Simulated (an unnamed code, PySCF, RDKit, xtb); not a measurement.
# Al2Cl4F2: ranking a sample of isomers

A sample of isomers of Al2Cl4F2 is drawn. Aim: find which of them has the lowest free energy at 298.15 K, then its properties. The sample is small against all isomers, and the most stable one of this formula need not be in it. One structure proposed beforehand is put among the starts (marked given), to see whether the search confirms or beats it.

The funnel: GFN2-xTB relaxations, single points with a density functional, relaxations at PBE0-D4/def2-SVP, harmonic vibrations (at GFN2-xTB), and a last energy at a higher level. All values are calculated.

6 further runs of the same task are left out: 6 set aside as unsound or not needed.

### 1 Drawing up candidates

Isomers were drawn by moving bonds and hydrogen atoms under normal valences; this is a sample, not all of them. O–O, O–halogen and N–halogen bonds and N–N–N chains are not drawn. That gives 12 candidates.

```csv
label,SMILES,spin
c093,[F][Al-]1([Cl])[Cl+][Al-]([F])([Cl])[Cl+]1,singlet
c107,[F][Al@-]1([Cl+]Cl)[Cl+][Al@-]1([F])[Cl],singlet
c256,F[Cl+][Al@-]1([Cl])[Cl+][Al@@-]1([F])[Cl],singlet
c271,[F][Al@-]1([Cl])[Cl+][Al@@-]([F])([Cl])[Cl+]1,singlet
c332,[F][Al@-]1([Cl])[Cl+][Cl+][Al@-]1([F])[Cl],singlet
c336,[F][Al@@-]1([Cl+]Cl)[Cl+][Al@-]1([F])[Cl],singlet
c341,F[Cl+][Al@-]1([Cl])[Cl+][Al@-]1([F])[Cl],singlet
c368,[F][Al-](=[Cl+])[Cl+][Al-]([F])([Cl])[Cl],singlet
c535,[F][Al-](=[Cl+])[Al@-]([F])([Cl])[Cl+]Cl,singlet
c606,[F][Al-]([F])([Cl])[Cl+][Al-]([Cl])=[Cl+],singlet
c769,[F][Al@-]1([Cl])[Cl+][Al@-]([F])([Cl])[Cl+]1,singlet
c777,[F][Al@-]1([Cl])[Cl+][Cl+][Al@@-]1([F])[Cl],singlet
```

Candidates are built by distance geometry, with a force field where one applies, in up to four conformers (letters a to d).

### 2 Search with GFN2-xTB

All 61 starts are relaxed the same way. One of them, c883a (drawn by moving bonds of c107c, generation 1, embedded by distance geometry and UFF), in full:

start.xyz

```xyz
8
c883a
Al    -1.475079     1.645381     1.886571
Al    -1.534313     1.403154    -0.329152
Cl     0.364476     1.102414     3.023438
Cl    -3.268263     2.341682     2.940015
Cl     0.307019     0.665573    -1.413862
Cl     1.994869     0.011321    -2.403842
F      1.760977     0.719279     3.915562
F     -2.976899     1.801713    -1.252606
```

Started as:

```bash
$ xtb start.xyz --gfn 2 --opt
```

What it wrote (excerpt; [...] marks lines left out):

```text
* xtb version 6.7.1
[...]
          :  # basis functions                  68          :
[...]
          :  # electrons                        48          :
[...]
          :  Hamiltonian                  GFN2-xTB          :
[...]
          :  net charge                          0          :
          :  unpaired electrons                  0          :
[...]
   *** convergence criteria satisfied after 26 iterations ***
[...]
   *** GEOMETRY OPTIMIZATION CONVERGED AFTER 16 ITERATIONS ***
[...]
   *** convergence criteria satisfied after 4 iterations ***
[...]
         ::                     SUMMARY                     ::
         :::::::::::::::::::::::::::::::::::::::::::::::::::::
         :: total energy             -29.990856452837 Eh    ::
         :: gradient norm              0.000415403435 Eh/a0 ::
         :: HOMO-LUMO gap              0.441056583443 eV    ::
         ::.................................................::
         :: SCC energy               -30.045941726517 Eh    ::
         :: -> isotropic ES            0.110254396678 Eh    ::
         :: -> anisotropic ES         -0.015657075570 Eh    ::
         :: -> anisotropic XC         -0.030409240395 Eh    ::
         :: -> dispersion             -0.007035071397 Eh    ::
         :: repulsion energy           0.055085273680 Eh    ::
         :: add. restraining           0.000000000000 Eh    ::
         :: total charge              -0.000000000000 e     ::
         :::::::::::::::::::::::::::::::::::::::::::::::::::::
[...]
        24        1.9996           -0.3971333             -10.8065 (HOMO)
        25        0.0004           -0.3809248             -10.3655 (LUMO)
[...]
     #   Z          covCN         q      C6AA      α(0)
     1  13 Al       2.444     0.319    98.626    20.552
     2  13 Al       2.347     0.413   102.965    21.468
     3  17 Cl       1.105     0.107    96.078    14.996
     4  17 Cl       0.769    -0.032    99.992    15.296
     5  17 Cl       1.592     0.105    96.144    15.001
     6  17 Cl       0.823    -0.268   107.588    15.868
     7   9 F        0.336    -0.416    14.054     4.384
     8   9 F        0.672    -0.228    11.543     4.011
[...]
     #   Z sym  total        # sym  WBO       # sym  WBO       # sym  WBO
 ---------------------------------------------------------------------------
     1  13 Al   3.626 --     4 Cl   1.459     3 Cl   1.435     2 Al   0.557
                             7 F    0.111
     2  13 Al   3.397 --     5 Cl   1.286     8 F    1.274     1 Al   0.557
                             6 Cl   0.145
     3  17 Cl   1.759 --     1 Al   1.435     7 F    0.174
     4  17 Cl   1.606 --     1 Al   1.459
     5  17 Cl   1.678 --     2 Al   1.286     6 Cl   0.312
     6  17 Cl   0.457 --     5 Cl   0.312     2 Al   0.145
     7   9 F    0.285 --     3 Cl   0.174     1 Al   0.111
     8   9 F    1.343 --     2 Al   1.274
 ---------------------------------------------------------------------------
[...]
molecular dipole:
                 x           y           z       tot (Debye)
 q only:       -3.247       1.215      -0.322
   full:       -1.917       0.704      -0.584       5.398
molecular quadrupole (traceless):
[...]
          | TOTAL ENERGY              -29.990856452837 Eh   |
          | GRADIENT NORM               0.000415403435 Eh/α |
          | HOMO-LUMO GAP               0.441056583443 eV   |
           -------------------------------------------------
[...]
```

### 3 What the search left


```csv
label,start,SMILES after,spin,energy (kcal/mol),note
c093a,given,[F][Al]1([Cl])[Cl][Al]([F])([Cl])[Cl]1 ‡,singlet,0.0,
c093b,drawn,[F][Al]1([Cl])[Cl][Al]([F])([Cl])[Cl]1 ‡,singlet,0.4,
c535a,drawn,[F][Al]1([Cl])[Cl][Al]([F])([Cl])[Cl]1 ‡,singlet,0.4,bonds changed
c332a,drawn,[F][Al]1([Cl])[Cl][Al]([F])([Cl])[Cl]1 ‡,singlet,0.4,bonds changed
c818b,drawn,[F][Al]1([Cl])[Cl][Al]([F])([Cl])[Cl]1 ‡,singlet,0.4,bonds changed
c005a,drawn,[F][Al]1([F])[Cl][Al]([Cl])([Cl])[Cl]1 ‡,singlet,0.6,bonds changed
c905b,drawn,[F][Al]1([Cl])[F][Al]([Cl])([Cl])[Cl]1 ‡,singlet,6.6,bonds changed
c867a,drawn,[F][Al]1([Cl])[F][Al]([Cl])([Cl])[Cl]1 ‡,singlet,6.6,bonds changed
c103a,drawn,[F][Al]1([Cl])[F][Al]([Cl])([Cl])[Cl]1 ‡,singlet,6.7,bonds changed
c606a,drawn,[F][Al]([F])([Cl])[Cl][Al]([Cl])[Cl] ‡,singlet,11.6,
c606b,drawn,[F][Al]([F])([Cl])[Cl][Al]([Cl])[Cl] ‡,singlet,11.6,
c368b,drawn,[F][Al]([Cl])[Cl][Al]([F])([Cl])[Cl] ‡,singlet,16.3,
c368a,drawn,[F][Al]([Cl])[Cl][Al]([F])([Cl])[Cl] ‡,singlet,16.6,
c535c,drawn,[Cl].[F][Al]1([Cl])[Cl][Al]1([F])[Cl] ‡,singlet,87.8,loosely bound
c535b,drawn,[Cl].[F][Al]1([Cl])[Cl][Al]1([F])[Cl] ‡,singlet,88.2,loosely bound
c107c,drawn,[F][Al]1([Cl])[Cl][Al]1([F])[Cl][Cl] ‡,singlet,88.6,
c107d,drawn,[F][Al]1([Cl])[Cl][Al]1([F])[Cl][Cl] ‡,singlet,88.8,
c336c,drawn,[F][Al]1([Cl])[Cl][Al]1([F])[Cl][Cl] ‡,singlet,88.9,
c336a,drawn,[F][Al]1([Cl])[Cl][Al]1([F])[Cl][Cl] ‡,singlet,88.9,
c107a,drawn,[F][Al]1([Cl])[Cl][Al]1([F])[Cl][Cl] ‡,singlet,89.0,
c684a,drawn,[Cl].[F][Al]1([F])[Cl][Al]1([Cl])[Cl] ‡,singlet,91.5,loosely bound
c684b,drawn,[Cl].[F][Al]1([F])[Cl][Al]1([Cl])[Cl] ‡,singlet,91.5,loosely bound
```

‡ marks the bonded skeleton alone, with all bonds drawn single: no Lewis structure was assigned that passes a check against the bond lengths.

### 4 Single points on the low minima

A choice of the minima (the low ones first, few conformers of a pattern, up to a cap) and the lowest that fell apart get a single point at r2SCAN-D4/def2-SVP on the tight-binding geometry, and one at HF/STO-3G for comparison. The lowest singlets are also tried as triplets at the same geometry (label ending in t). Within 30 kcal/mol but not screened, among others: c818b, c103a, c368a. The first, c093a:

input.yaml

```yaml
crystal:
  periodic: [false, false, false]
  atoms:
    - {symbol: Al, position_ang: [0.805950, -1.210560, 0.521230]}
    - {symbol: Al, position_ang: [-0.805860, 1.210560, -0.520950]}
    - {symbol: Cl, position_ang: [0.057540, -3.065400, 0.752580]}
    - {symbol: Cl, position_ang: [0.416780, -0.357160, -1.474070]}
    - {symbol: Cl, position_ang: [-0.049940, 3.062000, -0.752590]}
    - {symbol: Cl, position_ang: [-0.422140, 0.353420, 1.473670]}
    - {symbol: F, position_ang: [2.347550, -0.711290, 0.839780]}
    - {symbol: F, position_ang: [-2.349880, 0.718420, -0.839650]}
basis:
  gaussian:
    orbitals: def2-SVP
hamiltonian:
  xc: r2scan
  dispersion: d4
scf:
  lower_state_search: "off"
output:
  orbitals: {seedname: orbitals}
```

Started as:

```bash
$ dft run input.yaml --threads 2 --pin off --max-ram 6090MiB --events-out events.jsonl --progress --plain --runs-dir runs
```

What it wrote (excerpt; [...] marks lines left out):

```text
Warning: RAYON_NUM_THREADS=2 ignored (pool sized by the plan → 2); use --threads N
Functional definition: r2SCAN
  name "r2SCAN"
[...]
1462 factors; their error is unknown
[...]
mean field -68700.39079916 eV, -2524.6927950717 hartree, gradient 5.3e-6 eV, S^2 0.000000; 0 other end points of the search recorded, 0 dependent functions left out
reference -68700.39081318 eV, -2524.6927955870 hartree; 56, 56 occupied and 80, 80 virtual orbitals, 1462 factors
Total energy: -68700.48427015 eV, -2524.6962300673 hartree
Checks for a lower state left out: stability, starts, cluster_reference, orbital_swaps, neighbouring_geometries, increment
```

Run time: 6.3 s. Hardware: 2 threads of AMD EPYC 7R43 (Zen 3), shared host; peak memory 0.2 GiB.

Relative energies in kcal/mol, each column from its lowest structure that stays in one piece:

```csv
label,SMILES,spin,GFN2-xTB,HF/STO-3G,r2SCAN-D4/def2-SVP
c905b,[F][Al]1([Cl])[F][Al]([Cl])([Cl])[Cl]1 ‡,singlet,6.6,0.0,0.0
c867a,[F][Al]1([Cl])[F][Al]([Cl])([Cl])[Cl]1 ‡,singlet,6.6,0.2,0.0
c535a,[F][Al]1([Cl])[Cl][Al]([F])([Cl])[Cl]1 ‡,singlet,0.4,17.8,8.3
c332a,[F][Al]1([Cl])[Cl][Al]([F])([Cl])[Cl]1 ‡,singlet,0.4,18.0,8.3
c093b,[F][Al]1([Cl])[Cl][Al]([F])([Cl])[Cl]1 ‡,singlet,0.4,17.9,8.3
c093a,[F][Al]1([Cl])[Cl][Al]([F])([Cl])[Cl]1 ‡,singlet,0.0,18.8,8.7
c005a,[F][Al]1([F])[Cl][Al]([Cl])([Cl])[Cl]1 ‡,singlet,0.6,22.9,9.0
c368b,[F][Al]([Cl])[Cl][Al]([F])([Cl])[Cl] ‡,singlet,16.3,52.6,42.4
c606b,[F][Al]([F])([Cl])[Cl][Al]([Cl])[Cl] ‡,singlet,11.6,64.2,43.5
c606a,[F][Al]([F])([Cl])[Cl][Al]([Cl])[Cl] ‡,singlet,11.6,64.1,43.6
c905bt,[F][Al]1([Cl])[F][Al]([Cl])([Cl])[Cl]1 ‡,triplet,–,–,164.8
c978a,[F].[F][Al]1([Cl])[Cl][Al]1([Cl])[Cl] ‡,singlet,114.7,303.9,184.1
c535at,[F][Al]1([Cl])[Cl][Al]([F])([Cl])[Cl]1 ‡,triplet,–,–,188.9
```

‡ marks the bonded skeleton alone, with all bonds drawn single: no Lewis structure was assigned that passes a check against the bond lengths.

Measured from c905b, GFN2-xTB misplaces c606a by 39 kcal/mol against r2SCAN-D4/def2-SVP, so minima dropped on its energies alone could hide the lowest isomer.

### 5 Relaxing the best candidates

The first, c093a:

input.yaml: that of step 4 with these lines changed.

```diff
@@ -15,3 +15,3 @@
 hamiltonian:
-  xc: r2scan
+  xc: {name: PBE0}
   dispersion: d4
@@ -19,3 +19,3 @@
   lower_state_search: "off"
-output:
-  orbitals: {seedname: orbitals}
+relax:
+  f_tol: 0.006
```

Started as:

```bash
$ dft run input.yaml --threads 2 --pin off --max-ram 6090MiB --events-out events.jsonl --progress --plain --runs-dir runs
```

What it wrote (excerpt; [...] marks lines left out):

```text
Warning: RAYON_NUM_THREADS=2 ignored (pool sized by the plan → 2); use --threads N
[...]
Functional definition: PBE0
  name "PBE0"
[...]
1300 factors; integrals over basis functions are off by at most 2.7e-4 eV
[...]
mean field -68679.06886621 eV, -2523.9092284883 hartree, gradient 7.1e-6 eV, S^2 0.000000; 0 other end points of the search recorded, 0 dependent functions left out
[...]
reference -68679.06890115 eV, -2523.9092297725 hartree; 56, 56 occupied and 80, 80 virtual orbitals, 1300 factors
relax step   1: F+E_penalty+E_count = -68679.41237144 eV  Δ(F+E_penalty+E_count) = +0.000e0 eV  max|allowed force component| = 1.209e0 eV/Å  Δτ_max = 0.0000 Å  (13 SCF iters, accepted)
[...]
relax step   6: F+E_penalty+E_count = -68679.65213981 eV  Δ(F+E_penalty+E_count) = -1.467e-4 eV  max|allowed force component| = 6.766e-3 eV/Å  Δτ_max = 0.0075 Å  (13 SCF iters, accepted)
[...]
Total energy: -68679.65221025 eV, -2523.9306659866 hartree
Atom 0 at     0.884119    -1.200173     0.540485 Å, force    -0.001634     0.000027    -0.000811 eV/Å
Atom 1 at    -0.884289     1.200085    -0.540482 Å, force    -0.000569     0.002253    -0.000193 eV/Å
Atom 2 at     0.093509    -3.104406     0.773559 Å, force     0.000182    -0.000120     0.000341 eV/Å
Atom 3 at     0.432140    -0.368139    -1.525129 Å, force     0.001073    -0.001138     0.000331 eV/Å
Atom 4 at    -0.089207     3.102589    -0.772770 Å, force    -0.000441    -0.000004     0.000021 eV/Å
Atom 5 at    -0.435258     0.366141     1.524744 Å, force     0.000844    -0.000751     0.000749 eV/Å
Atom 6 at     2.456259    -0.837687     0.900595 Å, force     0.000269     0.000153    -0.000168 eV/Å
Atom 7 at    -2.457273     0.841579    -0.901002 Å, force     0.000275    -0.000421    -0.000269 eV/Å
Dipole moment:    -0.000273    -0.001051     0.000092 e Å
Checks for a lower state left out: stability, starts, cluster_reference, orbital_swaps, neighbouring_geometries, increment
```

Wall time 44 s (2 threads of AMD EPYC 7R43 (Zen 3), shared host); peak memory 0.35 GiB.

Energy change by step (eV): 0.0000, -0.2213, -0.2378, -0.2202, -0.2396, -0.2398, -0.2398.

After the run. Bond lengths: Al1–Cl3 2.075 Å, Al1–Cl4 2.272 Å, Al2–Cl4 2.272 Å, Al2–Cl5 2.075 Å, Al1–Cl6 2.272 Å, Al2–Cl6 2.272 Å, Al1–F7 1.653 Å, Al2–F8 1.653 Å. Some angles: Cl3–Al1–Cl4 111.2°, Cl3–Al1–Cl6 111.3°, Cl3–Al1–F7 122.6°, Cl4–Al1–Cl6 91.5°, Cl4–Al1–F7 107.9°, Cl6–Al1–F7 107.9°, Al1–Cl4–Al2 88.5°, Cl4–Al2–Cl5 111.2°, Cl4–Al2–Cl6 91.5°, Cl4–Al2–F8 107.9°.

### 6 After refinement

```csv
label,spin,r2SCAN-D4/def2-SVP (kcal/mol),"PBE0-D4/def2-SVP, relaxed (kcal/mol)",time,note
c905b,singlet,0.0,0.0,69 s,
c867a,singlet,0.0,0.0,53 s,same minimum as c905b
c093a,singlet,8.7,10.0,44 s,
c332a,singlet,8.3,10.1,61 s,same minimum as c535a
c535a,singlet,8.3,10.1,64 s,
```

c905b: Bond lengths: Al1–Cl3 2.072 Å, Al1–Cl4 2.276 Å, Al2–Cl4 2.292 Å, Al2–Cl5 2.078 Å, Al2–Cl6 2.077 Å, Al1–F7 1.650 Å, Al1–F8 1.811 Å, Al2–F8 1.818 Å. Some angles: Cl3–Al1–Cl4 112.5°, Cl3–Al1–F7 123.4°, Cl3–Al1–F8 111.4°, Cl4–Al1–F7 109.3°, Cl4–Al1–F8 85.0°, F7–Al1–F8 108.6°, Al1–Cl4–Al2 81.0°, Cl4–Al2–Cl5 110.5°, Cl4–Al2–Cl6 110.9°, Cl4–Al2–F8 84.4°.

c867a: Bond lengths: Al1–Cl3 2.072 Å, Al1–Cl4 2.276 Å, Al2–Cl4 2.292 Å, Al2–Cl5 2.077 Å, Al2–Cl6 2.078 Å, Al1–F7 1.650 Å, Al1–F8 1.812 Å, Al2–F8 1.818 Å. Some angles: Cl3–Al1–Cl4 112.5°, Cl3–Al1–F7 123.4°, Cl3–Al1–F8 111.4°, Cl4–Al1–F7 109.4°, Cl4–Al1–F8 85.0°, F7–Al1–F8 108.5°, Al1–Cl4–Al2 81.0°, Cl4–Al2–Cl5 110.9°, Cl4–Al2–Cl6 110.5°, Cl4–Al2–F8 84.4°.

c093a: Bond lengths: Al1–Cl3 2.075 Å, Al1–Cl4 2.272 Å, Al2–Cl4 2.272 Å, Al2–Cl5 2.075 Å, Al1–Cl6 2.272 Å, Al2–Cl6 2.272 Å, Al1–F7 1.653 Å, Al2–F8 1.653 Å. Some angles: Cl3–Al1–Cl4 111.2°, Cl3–Al1–Cl6 111.3°, Cl3–Al1–F7 122.6°, Cl4–Al1–Cl6 91.5°, Cl4–Al1–F7 107.9°, Cl6–Al1–F7 107.9°, Al1–Cl4–Al2 88.5°, Cl4–Al2–Cl5 111.2°, Cl4–Al2–Cl6 91.5°, Cl4–Al2–F8 107.9°.

c332a: Bond lengths: Al1–Cl3 2.272 Å, Al2–Cl3 2.272 Å, Al1–Cl4 2.076 Å, Al2–Cl5 2.076 Å, Al1–Cl6 2.272 Å, Al2–Cl6 2.272 Å, Al1–F7 1.653 Å, Al2–F8 1.653 Å. Some angles: Al1–Cl3–Al2 88.5°, Cl3–Al1–Cl4 111.0°, Cl3–Al1–Cl6 91.5°, Cl3–Al1–F7 108.2°, Cl4–Al1–Cl6 111.0°, Cl4–Al1–F7 122.6°, Cl6–Al1–F7 108.2°, Cl3–Al2–Cl5 111.0°, Cl3–Al2–Cl6 91.5°, Cl3–Al2–F8 108.2°.

### 7 Harmonic analysis of the finalists

The lowest few in one piece go on as finalists. In this search the thermal terms come from GFN2-xTB at its own nearest minimum. The first, c093a:

start.xyz

```xyz
8
c093a
Al     0.884119    -1.200173     0.540485
Al    -0.884289     1.200085    -0.540482
Cl     0.093509    -3.104406     0.773559
Cl     0.432140    -0.368139    -1.525129
Cl    -0.089207     3.102589    -0.772770
Cl    -0.435258     0.366141     1.524744
F      2.456259    -0.837687     0.900595
F     -2.457273     0.841579    -0.901002
```

Started as:

```bash
$ xtb start.xyz --gfn 2 --ohess tight
```

What it wrote (excerpt; [...] marks lines left out):

```text
* xtb version 6.7.1
[...]
          :  # basis functions                  68          :
[...]
          :  # electrons                        48          :
[...]
          :  Hamiltonian                  GFN2-xTB          :
[...]
          :  net charge                          0          :
          :  unpaired electrons                  0          :
[...]
   *** convergence criteria satisfied after 16 iterations ***
[...]
   *** GEOMETRY OPTIMIZATION CONVERGED AFTER 8 ITERATIONS ***
[...]
   *** convergence criteria satisfied after 3 iterations ***
[...]
         ::                     SUMMARY                     ::
         :::::::::::::::::::::::::::::::::::::::::::::::::::::
         :: total energy             -30.297211993135 Eh    ::
         :: gradient norm              0.000137636267 Eh/a0 ::
         :: HOMO-LUMO gap              7.351792234758 eV    ::
         ::.................................................::
         :: SCC energy               -30.363436072988 Eh    ::
         :: -> isotropic ES            0.121863535246 Eh    ::
         :: -> anisotropic ES          0.003824162498 Eh    ::
         :: -> anisotropic XC         -0.004114118616 Eh    ::
         :: -> dispersion             -0.009941390231 Eh    ::
         :: repulsion energy           0.066224079852 Eh    ::
         :: add. restraining           0.000000000000 Eh    ::
         :: total charge              -0.000000000000 e     ::
         :::::::::::::::::::::::::::::::::::::::::::::::::::::
[...]
        24        2.0000           -0.4606773             -12.5357 (HOMO)
        25                         -0.1905039              -5.1839 (LUMO)
[...]
     #   Z          covCN         q      C6AA      α(0)
     1  13 Al       3.353     0.423    92.178    19.564
     2  13 Al       3.353     0.423    92.178    19.564
     3  17 Cl       0.770    -0.149   103.645    15.573
     4  17 Cl       1.546    -0.007    99.455    15.257
     5  17 Cl       0.770    -0.149   103.642    15.573
     6  17 Cl       1.546    -0.007    99.455    15.257
     7   9 F        0.672    -0.266    11.959     4.082
     8   9 F        0.672    -0.266    11.960     4.082
[...]
          | TOTAL ENERGY              -30.297211993168 Eh   |
          | TOTAL ENTHALPY            -30.272538490620 Eh   |
          | TOTAL FREE ENERGY         -30.325011492228 Eh   |
          | GRADIENT NORM               0.000137639305 Eh/α |
[...]
```

### 8 Thermal terms of the finalists

As xtb prints them, at 298.15 K, with its own treatment of low modes:

```csv
label,SMILES,spin,lowest mode (cm⁻¹),zero-point (kcal/mol),G − E (kcal/mol)
c905b,[F][Al]1([Cl])[F][Al]([Cl])([Cl])[Cl]1 ‡,singlet,22,7.2,-18.1
c093a,[F][Al]1([Cl])[Cl][Al]([F])([Cl])[Cl]1 ‡,singlet,20,7.4,-17.4
c535a,[F][Al]1([Cl])[Cl][Al]([F])([Cl])[Cl]1 ‡,singlet,19,7.4,-17.5
```

‡ marks the bonded skeleton alone, with all bonds drawn single: no Lewis structure was assigned that passes a check against the bond lengths.

### 9 Energies at the top level

Each finalist gets a single point at CCSD(T)/def2-SVP + MP2/def2-TZVPP - MP2/def2-SVP.

c905b, CCSD(T)/def2-SVP:

input.yaml

```yaml
crystal:
  periodic: [false, false, false]
  atoms:
    - {symbol: Al, position_ang: [-1.096165, 1.910590, -1.717099]}
    - {symbol: Al, position_ang: [1.121773, 0.134818, -2.570903]}
    - {symbol: Cl, position_ang: [-2.495474, 2.561588, -3.099270]}
    - {symbol: Cl, position_ang: [-0.922041, -0.357757, -1.656832]}
    - {symbol: Cl, position_ang: [1.181865, -0.429839, -4.569618]}
    - {symbol: Cl, position_ang: [2.648292, -0.235278, -1.211940]}
    - {symbol: F, position_ang: [-0.988962, 2.508257, -0.182386]}
    - {symbol: F, position_ang: [0.566523, 1.860585, -2.434196]}
basis:
  gaussian:
    orbitals: def2-SVP
correlation:
  method: ccsd_t
  frozen_orbitals: {Al: 5, Cl: 5, F: 1}
```

Started as:

```bash
$ dft run input.yaml --threads 2 --pin off --max-ram 6090MiB --events-out events.jsonl --progress --plain --runs-dir runs
```

What it wrote (excerpt; [...] marks lines left out):

```text
Warning: RAYON_NUM_THREADS=2 ignored (pool sized by the plan → 2); use --threads N
Functional definition: HF
  name "HF"
[...]
1200 factors; integrals over basis functions are off by at most 8.0e-4 eV
[...]
mean field -68581.88135578 eV, -2520.3376533562 hartree, gradient 1.3e-6 eV, S^2 0.000000; 0 other end points of the search recorded, 0 dependent functions left out
32 core orbitals not correlated: weight in the atoms' cores, before any rotation towards them, 1.000 or more for the frozen orbitals, at most 0.000 for the correlated occupied ones
reference -68581.88135578 eV, -2520.3376533562 hartree; 24, 24 occupied and 80, 80 virtual orbitals, 1200 factors
second order -27.65570778 eV of doubles, -0.00000000 eV of singles
cycle   1  -28.47405046 eV  change   -8.2e-1 eV  update   1.0e-1
[...]
cycle   8  -29.05290138 eV  change    2.2e-5 eV  update   2.3e-5
perturbative correction -0.52491231 eV, -0.0192901715 hartree
Total energy: -68611.45916947 eV, -2521.4246179606 hartree
```

Run time: 32 s. Hardware: 2 threads of AMD EPYC 7R43 (Zen 3), shared host; peak memory 0.72 GiB.

[end of part 1 of 2]
